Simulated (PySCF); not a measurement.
# C2H6BPSi: core binding energies at several levels of theory, part 2 of 4

PySCF 2.14.0. Atoms count from 0. The steps go on from the part before.

**4. X-ray photoelectron lines: PBE0, X2C**

Job settings and geometry (Å):

```
{"job": {"kind": "xps", "xc": "PBE0"}, "charge": 0, "multiplicity": 1}
C      3.307774    -0.397064    -0.006626
C      2.186710    -0.011116    -0.295850
B      0.782628     0.432671    -0.631755
P     -0.432527     0.965037     0.692641
Si    -2.309538    -0.115225     0.087074
H      4.298164    -0.735873     0.238318
H      0.436959     0.557671    -1.783274
H     -0.015281     0.246774     1.846611
H     -2.137721    -1.591531    -0.063110
H     -3.356264     0.145765     1.118838
H     -2.722359     0.477075    -1.218579
```

Method: delta-SCF UKS PBE0, pcX-2 on the ionised atom, pcseg-1 elsewhere, spin-free X2C.

The program printed:

```text
ground state, core basis on atom 0 (C), 139 functions
  cycle   1  E = -736.33230399  |g| = 3.05e-01
  cycle   2  E = -736.32425297  |g| = 3.45e-01
  cycle   3  E = -736.35537445  |g| = 1.33e-01
  cycle   4  E = -736.35969897  |g| = 3.25e-02
  cycle   5  E = -736.35998603  |g| = 7.19e-03
  cycle   6  E = -736.36000497  |g| = 1.61e-03
  cycle   7  E = -736.36000512  |g| = 3.83e-04
  E(ground) = -736.35993362 Eh
hole in C 1s of atom 0
  cycle   1  E = -725.11816462  |g| = 1.51e+00
  cycle   2  E = -723.23230204  |g| = 2.17e+00
  cycle   3  E = -725.47851918  |g| = 5.28e-01
  cycle   4  E = -725.53405924  |g| = 4.53e-01
  cycle   5  E = -725.68157116  |g| = 1.82e-01
  cycle   6  E = -725.70150340  |g| = 3.97e-02
  cycle   7  E = -725.70260039  |g| = 1.33e-02
  cycle   8  E = -725.70275839  |g| = 6.92e-03
  cycle   9  E = -725.70283396  |g| = 3.73e-03
  cycle  10  E = -725.70291384  |g| = 1.91e-03
  cycle  11  E = -725.70292704  |g| = 1.06e-03
  cycle  12  E = -725.70293189  |g| = 5.44e-04
  cycle  13  E = -725.70293358  |g| = 2.78e-04
  E(ion) = -725.70284965 Eh   <S^2> = 0.8200   hole on atom = 1.000   binding energy = 289.994 eV
ground state, core basis on atom 1 (C), 139 functions
  cycle   1  E = -736.36035368  |g| = 6.10e-02
  cycle   2  E = -736.35985381  |g| = 4.86e-02
  cycle   3  E = -736.35988151  |g| = 4.73e-02
  cycle   4  E = -736.36047443  |g| = 1.51e-03
  cycle   5  E = -736.36047420  |g| = 1.11e-04
  E(ground) = -736.36040121 Eh
hole in C 1s of atom 1
  cycle   1  E = -725.13588272  |g| = 1.51e+00
  cycle   2  E = -724.01040208  |g| = 1.94e+00
  cycle   3  E = -725.57187862  |g| = 4.45e-01
  cycle   4  E = -725.64534983  |g| = 2.66e-01
  cycle   5  E = -725.69894486  |g| = 7.33e-02
  cycle   6  E = -725.70250258  |g| = 2.96e-02
  cycle   7  E = -725.70303502  |g| = 1.27e-02
  cycle   8  E = -725.70320611  |g| = 5.90e-03
  cycle   9  E = -725.70332842  |g| = 3.56e-03
  cycle  10  E = -725.70341973  |g| = 1.50e-03
  cycle  11  E = -725.70342622  |g| = 6.99e-04
  cycle  12  E = -725.70342901  |g| = 3.71e-04
  E(ion) = -725.70332913 Eh   <S^2> = 0.8134   hole on atom = 1.000   binding energy = 289.994 eV
ground state, core basis on atom 2 (B), 139 functions
  cycle   1  E = -736.35010908  |g| = 4.66e-02
  cycle   2  E = -736.35009101  |g| = 1.74e-02
  cycle   3  E = -736.35010229  |g| = 1.65e-02
  cycle   4  E = -736.35016815  |g| = 5.60e-03
  cycle   5  E = -736.35017710  |g| = 2.77e-04
  E(ground) = -736.35017316 Eh
hole in B 1s of atom 2
  cycle   1  E = -728.72394278  |g| = 1.18e+00
  cycle   2  E = -727.53054259  |g| = 1.74e+00
  cycle   3  E = -729.00923653  |g| = 4.92e-01
  cycle   4  E = -729.11894148  |g| = 2.99e-01
  cycle   5  E = -729.16239270  |g| = 1.07e-01
  cycle   6  E = -729.16833500  |g| = 3.68e-02
  cycle   7  E = -729.16937246  |g| = 1.61e-02
  cycle   8  E = -729.16972769  |g| = 7.45e-03
  cycle   9  E = -729.16998430  |g| = 5.65e-03
  cycle  10  E = -729.17033545  |g| = 4.48e-03
  cycle  11  E = -729.17044290  |g| = 3.67e-03
  cycle  12  E = -729.17046127  |g| = 9.99e-04
  cycle  13  E = -729.17047021  |g| = 7.22e-04
  cycle  14  E = -729.17047266  |g| = 2.94e-04
  E(ion) = -729.17046314 Eh   <S^2> = 0.9327   hole on atom = 1.000   binding energy = 195.370 eV
ground state, core basis on atom 3 (P), 150 functions
  cycle   1  E = -736.45066441  |g| = 2.41e-01
  cycle   2  E = -736.45072417  |g| = 2.24e-02
  cycle   3  E = -736.45072065  |g| = 1.55e-02
  cycle   4  E = -736.45075885  |g| = 5.54e-03
  cycle   5  E = -736.45076723  |g| = 1.81e-03
  cycle   6  E = -736.45076782  |g| = 2.27e-04
  E(ground) = -736.45092714 Eh
hole in P 1s of atom 3
  cycle   1  E = -656.39135394  |g| = 4.76e+00
  cycle   2  E = -656.70899897  |g| = 2.03e+00
  cycle   3  E = -657.12866721  |g| = 8.39e-01
  cycle   4  E = -657.42762190  |g| = 4.45e-01
  cycle   5  E = -657.51791790  |g| = 2.49e-01
  cycle   6  E = -657.55152739  |g| = 2.34e-02
  cycle   7  E = -657.55182521  |g| = 1.06e-02
  cycle   8  E = -657.55188886  |g| = 1.75e-03
  cycle   9  E = -657.55189002  |g| = 5.42e-04
  cycle  10  E = -657.55189071  |g| = 1.22e-04
  E(ion) = -657.55199293 Eh   <S^2> = 0.7518   hole on atom = 1.000   binding energy = 2146.949 eV
hole in P 2p of atom 3
  cycle   1  E = -731.06372737  |g| = 1.37e+00
  cycle   2  E = -731.00021414  |g| = 1.11e+00
  cycle   3  E = -731.39610026  |g| = 3.25e-01
  cycle   4  E = -731.43439869  |g| = 2.21e-01
  cycle   5  E = -731.45966357  |g| = 5.96e-02
  cycle   6  E = -731.46162490  |g| = 1.02e-02
  cycle   7  E = -731.46168596  |g| = 1.51e-03
  cycle   8  E = -731.46168731  |g| = 8.09e-04
  cycle   9  E = -731.46168882  |g| = 1.66e-04
  E(ion) = -731.46185201 Eh   <S^2> = 0.7530   hole on atom = 1.002   binding energy = 135.760 eV
  2p3/2 = 135.508 eV   2p1/2 = 136.388 eV
ground state, core basis on atom 4 (Si), 150 functions
  cycle   1  E = -736.42085164  |g| = 2.08e-01
  cycle   2  E = -736.42090535  |g| = 2.29e-02
  cycle   3  E = -736.42090494  |g| = 1.67e-02
  cycle   4  E = -736.42094854  |g| = 7.67e-03
  cycle   5  E = -736.42096510  |g| = 1.32e-03
  cycle   6  E = -736.42096468  |g| = 1.24e-04
  E(ground) = -736.42089778 Eh
hole in Si 1s of atom 4
  cycle   1  E = -667.54658479  |g| = 4.38e+00
  cycle   2  E = -667.77689174  |g| = 1.97e+00
  cycle   3  E = -668.33288318  |g| = 6.65e-01
  cycle   4  E = -668.58946783  |g| = 2.62e-01
  cycle   5  E = -668.62233047  |g| = 1.64e-01
  cycle   6  E = -668.63629440  |g| = 3.48e-02
  cycle   7  E = -668.63697439  |g| = 6.23e-03
  cycle   8  E = -668.63699800  |g| = 1.98e-03
  cycle   9  E = -668.63700012  |g| = 3.63e-04
  E(ion) = -668.63694612 Eh   <S^2> = 0.7521   hole on atom = 1.000   binding energy = 1844.495 eV
hole in Si 2p of atom 4
  cycle   1  E = -732.15669776  |g| = 1.22e+00
  cycle   2  E = -732.09413664  |g| = 1.00e+00
  cycle   3  E = -732.45988615  |g| = 2.19e-01
  cycle   4  E = -732.49096415  |g| = 9.52e-02
  cycle   5  E = -732.49280212  |g| = 8.00e-02
  cycle   6  E = -732.49641436  |g| = 7.09e-03
  cycle   7  E = -732.49644400  |g| = 1.68e-03
  cycle   8  E = -732.49644661  |g| = 8.29e-04
  cycle   9  E = -732.49644657  |g| = 2.18e-04
  E(ion) = -732.49638006 Eh   <S^2> = 0.7540   hole on atom = 1.002   binding energy = 106.792 eV
  2p3/2 = 106.560 eV   2p1/2 = 107.176 eV
```

Wall time 54 s (1 thread of Intel Xeon Platinum 8259CL at 2.50GHz, shared host); peak memory 0.63 GiB.

Binding energies by hole, beside the orbital energy of the ground state; the difference holds orbital relaxation and, for a density functional, its self-interaction error:

```tsv
hole	stands for	environment	ΔSCF (eV; 2p as the shell's mean)	−ε (eV)	⟨S²⟩
C1s on C0	C0	terminal alkyne carbon	289.99	278.9	0.820
C1s on C1	C1	alkyne carbon	289.99	278.4	0.813
B1s on B2	B2	boron bonded to C, P, H	195.37 (doubtful)	185.4	0.933
P1s on P3	P3	phosphorus bonded to B, Si, H	2146.95	2106.4	0.752
P2p on P3	P3	phosphorus bonded to B, Si, H	135.80	128.9	0.753
Si1s on Si4	Si4	silicon bonded to P, 3 H	1844.50	1807.1	0.752
Si2p on Si4	Si4	silicon bonded to P, 3 H	106.77	100.0	0.754
```

Doubtful: the ion did not converge, its hole moved, or its ⟨S²⟩ is well above 0.75.

With the spin-orbit splitting: P3 2p3/2 135.51, 2p1/2 136.39 eV; Si4 2p3/2 106.56, 2p1/2 107.18 eV. The table gives each 2p level as the mean over the whole 2p shell (two parts 2p3/2, one part 2p1/2), which differs a little from the single hole in the log.

**5. Core-electron binding energies: PBE, X2C**

The job, as its differences from that of step 4:

```diff
@@ -1,2 +1,2 @@
-{"job": {"kind": "xps", "xc": "PBE0"}, "charge": 0, "multiplicity": 1}
+{"job": {"kind": "xps", "xc": "PBE"}, "charge": 0, "multiplicity": 1}
 C      3.307774    -0.397064    -0.006626
```

Level: delta-SCF UKS PBE, pcX-2 on the ionised atom, pcseg-1 elsewhere, spin-free X2C.

The program printed:

```text
ground state, core basis on atom 0 (C), 139 functions
  cycle   1  E = -736.24322063  |g| = 4.10e-01
  cycle   2  E = -736.15543514  |g| = 6.52e-01
  cycle   3  E = -736.27534136  |g| = 2.70e-01
  cycle   4  E = -736.29366735  |g| = 6.71e-02
  cycle   5  E = -736.29489278  |g| = 2.77e-02
  cycle   6  E = -736.29518889  |g| = 6.67e-03
  cycle   7  E = -736.29520611  |g| = 2.14e-03
  cycle   8  E = -736.29520674  |g| = 4.51e-04
  E(ground) = -736.29511143 Eh
hole in C 1s of atom 0
  cycle   1  E = -725.06965891  |g| = 1.52e+00
  cycle   2  E = -719.51515748  |g| = 2.99e+00
  cycle   3  E = -725.16523965  |g| = 7.82e-01
  cycle   4  E = -724.92958500  |g| = 1.01e+00
  cycle   5  E = -725.61509342  |g| = 2.28e-01
  cycle   6  E = -725.63348273  |g| = 1.61e-01
  cycle   7  E = -725.65221930  |g| = 8.75e-02
  cycle   8  E = -725.65690584  |g| = 1.41e-02
  cycle   9  E = -725.65705892  |g| = 4.62e-03
  cycle  10  E = -725.65707982  |g| = 2.16e-03
  cycle  11  E = -725.65708591  |g| = 7.42e-04
  cycle  12  E = -725.65708604  |g| = 3.57e-04
  E(ion) = -725.65697879 Eh   <S^2> = 0.7896   hole on atom = 1.000   binding energy = 289.478 eV
ground state, core basis on atom 1 (C), 139 functions
  cycle   1  E = -736.29530864  |g| = 7.62e-02
  cycle   2  E = -736.29327965  |g| = 9.12e-02
  cycle   3  E = -736.29329271  |g| = 8.97e-02
  cycle   4  E = -736.29546917  |g| = 9.86e-03
  cycle   5  E = -736.29550158  |g| = 8.47e-04
  cycle   6  E = -736.29550084  |g| = 4.89e-04
  E(ground) = -736.29539953 Eh
hole in C 1s of atom 1
  cycle   1  E = -725.08514071  |g| = 1.52e+00
  cycle   2  E = -718.82514995  |g| = 2.96e+00
  cycle   3  E = -724.62392654  |g| = 1.05e+00
  cycle   4  E = -725.34855690  |g| = 7.46e-01
  cycle   5  E = -725.54967632  |g| = 4.30e-01
  cycle   6  E = -725.64235416  |g| = 1.43e-01
  cycle   7  E = -725.65534358  |g| = 3.58e-02
  cycle   8  E = -725.65585134  |g| = 1.90e-02
  cycle   9  E = -725.65616299  |g| = 5.12e-03
  cycle  10  E = -725.65618900  |g| = 2.21e-03
  cycle  11  E = -725.65619863  |g| = 9.99e-04
  cycle  12  E = -725.65620094  |g| = 6.87e-04
  cycle  13  E = -725.65620141  |g| = 2.10e-04
  E(ion) = -725.65607236 Eh   <S^2> = 0.7834   hole on atom = 1.000   binding energy = 289.511 eV
ground state, core basis on atom 2 (B), 139 functions
  cycle   1  E = -736.28538444  |g| = 5.70e-02
  cycle   2  E = -736.28522927  |g| = 2.68e-02
  cycle   3  E = -736.28502340  |g| = 3.74e-02
  cycle   4  E = -736.28539369  |g| = 1.46e-02
  cycle   5  E = -736.28545577  |g| = 1.81e-03
  cycle   6  E = -736.28545820  |g| = 2.86e-04
  E(ground) = -736.28544670 Eh
hole in B 1s of atom 2
  cycle   1  E = -728.67498296  |g| = 1.18e+00
  cycle   2  E = -726.45396762  |g| = 2.18e+00
  cycle   3  E = -728.88349603  |g| = 6.10e-01
  cycle   4  E = -728.91630710  |g| = 6.07e-01
  cycle   5  E = -729.07152414  |g| = 2.65e-01
  cycle   6  E = -729.10253555  |g| = 1.58e-01
  cycle   7  E = -729.12286258  |g| = 5.86e-02
  cycle   8  E = -729.12573429  |g| = 1.65e-02
  cycle   9  E = -729.12594745  |g| = 4.97e-03
  cycle  10  E = -729.12598382  |g| = 2.59e-03
  cycle  11  E = -729.12599793  |g| = 1.04e-03
  cycle  12  E = -729.12600300  |g| = 5.83e-04
  cycle  13  E = -729.12600313  |g| = 1.05e-04
  E(ion) = -729.12598354 Eh   <S^2> = 0.8387   hole on atom = 1.000   binding energy = 194.819 eV
ground state, core basis on atom 3 (P), 150 functions
  cycle   1  E = -736.38632491  |g| = 3.09e-01
  cycle   2  E = -736.38635838  |g| = 3.82e-02
  cycle   3  E = -736.38613842  |g| = 3.78e-02
  cycle   4  E = -736.38633723  |g| = 2.26e-02
  cycle   5  E = -736.38648953  |g| = 7.30e-03
  cycle   6  E = -736.38650437  |g| = 1.44e-03
  cycle   7  E = -736.38650411  |g| = 1.83e-04
  E(ground) = -736.38670059 Eh
hole in P 1s of atom 3
  cycle   1  E = -656.36212545  |g| = 4.79e+00
  cycle   2  E = -653.62517681  |g| = 2.99e+00
  cycle   3  E = -641.62658455  |g| = 3.42e+00
  cycle   4  E = -657.33359057  |g| = 5.15e-01
  cycle   5  E = -656.97121679  |g| = 9.78e-01
  cycle   6  E = -657.48778538  |g| = 2.83e-01
  cycle   7  E = -657.52498468  |g| = 1.02e-01
  cycle   8  E = -657.53179438  |g| = 1.74e-02
  cycle   9  E = -657.53193974  |g| = 9.08e-03
  cycle  10  E = -657.53198710  |g| = 2.07e-03
  cycle  11  E = -657.53199179  |g| = 4.63e-04
  E(ion) = -657.53212152 Eh   <S^2> = 0.7514   hole on atom = 1.000   binding energy = 2145.742 eV
hole in P 2p of atom 3
  cycle   1  E = -731.00830413  |g| = 1.38e+00
  cycle   2  E = -728.50956453  |g| = 2.14e+00
  cycle   3  E = -729.76532719  |g| = 1.51e+00
  cycle   4  E = -731.37597943  |g| = 2.46e-01
  cycle   5  E = -731.38741067  |g| = 1.99e-01
  cycle   6  E = -731.40405060  |g| = 1.01e-01
  cycle   7  E = -731.40764383  |g| = 5.91e-02
  cycle   8  E = -731.40969689  |g| = 8.79e-03
  cycle   9  E = -731.40974407  |g| = 1.75e-03
  cycle  10  E = -731.40974732  |g| = 5.83e-04
  cycle  11  E = -731.40974694  |g| = 1.37e-04
  E(ion) = -731.40995230 Eh   <S^2> = 0.7518   hole on atom = 1.002   binding energy = 135.424 eV
  2p3/2 = 135.180 eV   2p1/2 = 136.070 eV
ground state, core basis on atom 4 (Si), 150 functions
  cycle   1  E = -736.35664927  |g| = 2.66e-01
  cycle   2  E = -736.35659416  |g| = 4.10e-02
  cycle   3  E = -736.35621448  |g| = 4.44e-02
  cycle   4  E = -736.35672329  |g| = 1.85e-02
  cycle   5  E = -736.35682789  |g| = 7.62e-03
  cycle   6  E = -736.35684620  |g| = 1.37e-03
  cycle   7  E = -736.35684616  |g| = 2.20e-04
  E(ground) = -736.35675767 Eh
hole in Si 1s of atom 4
  cycle   1  E = -667.51498626  |g| = 4.42e+00
  cycle   2  E = -662.31914239  |g| = 3.35e+00
  cycle   3  E = -640.39190143  |g| = 4.59e+00
  cycle   4  E = -668.09702522  |g| = 7.82e-01
  cycle   5  E = -668.32085617  |g| = 6.20e-01
  cycle   6  E = -668.57622083  |g| = 2.23e-01
  cycle   7  E = -668.60107235  |g| = 1.43e-01
  cycle   8  E = -668.61016720  |g| = 8.64e-02
  cycle   9  E = -668.61455804  |g| = 1.35e-02
  cycle  10  E = -668.61466940  |g| = 4.85e-03
  cycle  11  E = -668.61468772  |g| = 1.10e-03
  cycle  12  E = -668.61468868  |g| = 3.78e-04
  E(ion) = -668.61461640 Eh   <S^2> = 0.7516   hole on atom = 1.000   binding energy = 1843.358 eV
hole in Si 2p of atom 4
  cycle   1  E = -732.10084717  |g| = 1.23e+00
  cycle   2  E = -727.77321692  |g| = 2.47e+00
  cycle   3  E = -730.70501614  |g| = 1.44e+00
  cycle   4  E = -732.36403386  |g| = 3.37e-01
  cycle   5  E = -732.29011234  |g| = 4.80e-01
  cycle   6  E = -732.41517703  |g| = 2.18e-01
  cycle   7  E = -732.44353959  |g| = 2.74e-02
  cycle   8  E = -732.44399053  |g| = 1.00e-02
  cycle   9  E = -732.44405832  |g| = 3.96e-03
  cycle  10  E = -732.44406894  |g| = 8.34e-04
  cycle  11  E = -732.44406936  |g| = 1.65e-04
  E(ion) = -732.44398181 Eh   <S^2> = 0.7524   hole on atom = 1.002   binding energy = 106.472 eV
  2p3/2 = 106.232 eV   2p1/2 = 106.856 eV
```

It took 31 s on 1 thread of Intel Xeon Platinum 8259CL at 2.50GHz, shared host; peak memory 0.57 GiB.

The holes in one table. −ε is the ground-state orbital energy:

```tsv
hole	stands for	environment	ΔSCF (eV; 2p as the shell's mean)	−ε (eV)	⟨S²⟩
C1s on C0	C0	terminal alkyne carbon	289.48	269.6	0.790
C1s on C1	C1	alkyne carbon	289.51	269.2	0.783
B1s on B2	B2	boron bonded to C, P, H	194.82	177.7	0.839
P1s on P3	P3	phosphorus bonded to B, Si, H	2145.74	2081.4	0.751
P2p on P3	P3	phosphorus bonded to B, Si, H	135.48	122.9	0.752
Si1s on Si4	Si4	silicon bonded to P, 3 H	1843.36	1784.0	0.752
Si2p on Si4	Si4	silicon bonded to P, 3 H	106.44	94.5	0.752
```

With the spin-orbit splitting: P3 2p3/2 135.18, 2p1/2 136.07 eV; Si4 2p3/2 106.23, 2p1/2 106.86 eV. The table gives each 2p level as the mean over the whole 2p shell (two parts 2p3/2, one part 2p1/2), which differs a little from the single hole in the log.

(Continued in part 3 of 4.)
